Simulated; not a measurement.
**Ba2YCu4O8: the cell at several levels of theory**

How does the equilibrium cell of the published phase of Ba2YCu4O8 (Cmmm) depend on the functional? It is relaxed with PBE and r2SCAN.

The runs shown are made with an electronic-structure code. PAW datasets, plane waves, zero pressure. Spin-unpolarised throughout; all numbers are computed.

### 1 The system as given

Space group Cmmm (No. 65), orthorhombic; a = 3.871 Å, b = 27.231 Å, c = 3.840 Å in the conventional setting, 13.49 Å³ an atom. Ba is bonded to 10 O at 2.74–2.97 Å; Y is bonded to 8 O at 2.39–2.41 Å; Cu is bonded to 4 O at 1.83–1.94 Å; Cu is bonded to 4 O at 1.94–1.95 Å; O is bonded to 1 Cu at 1.83 Å.

The structure in full:

```xyz
15
Lattice="1.9354 -13.6154 0.0000 1.9354 13.6154 0.0000 0.0000 0.0000 3.8402" Properties=species:S:1:pos:R:3 pbc="T T T"
Ba    1.9354    3.6767    1.9201
Ba    1.9354   -3.6767    1.9201
Y     1.9354    0.0000    1.9201
Cu    1.9354   -7.8164    0.0000
Cu    1.9354    7.8164    0.0000
Cu    1.9354  -11.9440    0.0000
Cu    1.9354   11.9440    0.0000
O     1.9354   -9.6501    0.0000
O     1.9354    9.6501    0.0000
O     1.9354  -12.1850    1.9201
O     1.9354   12.1850    1.9201
O     1.9354    1.4198    0.0000
O     1.9354   -1.4198    0.0000
O     1.9354    5.9423    0.0000
O     1.9354   -5.9423    0.0000
```

### 2 PBE: cell and atoms

Contents of input.yaml:

```yaml
crystal:
  lattice:
    - [1.9354, -13.61545, 0.0]
    - [1.9354, 13.61545, 0.0]
    - [0.0, 0.0, 3.8402]
  atoms:
    - { symbol: Ba, position: [0.36498, 0.63502, 0.5] }
    - { symbol: Ba, position: [0.63502, 0.36498, 0.5] }
    - { symbol: "Y", position: [0.5, 0.5, 0.5] }
    - { symbol: Cu, position: [0.78704, 0.21296, 0.0] }
    - { symbol: Cu, position: [0.21296, 0.78704, 0.0] }
    - { symbol: Cu, position: [0.93862, 0.06138, 0.0] }
    - { symbol: Cu, position: [0.06138, 0.93862, 0.0] }
    - { symbol: O, position: [0.85438, 0.14562, 0.0] }
    - { symbol: O, position: [0.14562, 0.85438, 0.0] }
    - { symbol: O, position: [0.94747, 0.05253, 0.5] }
    - { symbol: O, position: [0.05253, 0.94747, 0.5] }
    - { symbol: O, position: [0.44786, 0.55214, 0.0] }
    - { symbol: O, position: [0.55214, 0.44786, 0.0] }
    - { symbol: O, position: [0.28178, 0.71822, 0.0] }
    - { symbol: O, position: [0.71822, 0.28178, 0.0] }
kpoints:
  mp_grid: { grid: [6, 6, 6] }
hamiltonian:
  xc: pbe
scf:
  occupations: { method: fermi_dirac, width: 0.02 }
relax:
  f_tol: 0.005
  cell: {}
```

Command:

```
> dft run input.yaml --threads 8 --pin off --max-ram 20275MiB --backend cpu --events-out ev --progress --plain --runs-dir out
```

After this run come: r2SCAN: cell and atoms.

**Question.** What will these runs give? Wanted: for each run, a; b; c; volume; space group; SCF geometries.

The runs gave:

| level | a (Å) | b (Å) | c (Å) | volume (Å³/atom) | space group | SCF geometries |
| --- | --- | --- | --- | --- | --- | --- |
| PBE | 3.889 | 27.604 | 3.866 | 13.834 | Cmmm | 10 |
| r2SCAN | 3.852 | 27.208 | 3.837 | 13.402 | Cmmm | 8 |

From the start to the first minimum the volume moved by +2.5 %. The volume runs from r2SCAN (least) to PBE (most), a spread of 3.2 %, or 1.1 % in length if all axes shared it alike.

Wall-clock times with 15 atoms in the input: PBE relaxation, 2.1 min; r2SCAN relaxation, 3.1 min. They ran on 8 threads of Intel Xeon Platinum 8259CL (Skylake/Cascade Lake). The times give a sense of scale, and aren't a controlled comparison. The hosts were shared, so the times are rough. The program was a development build.
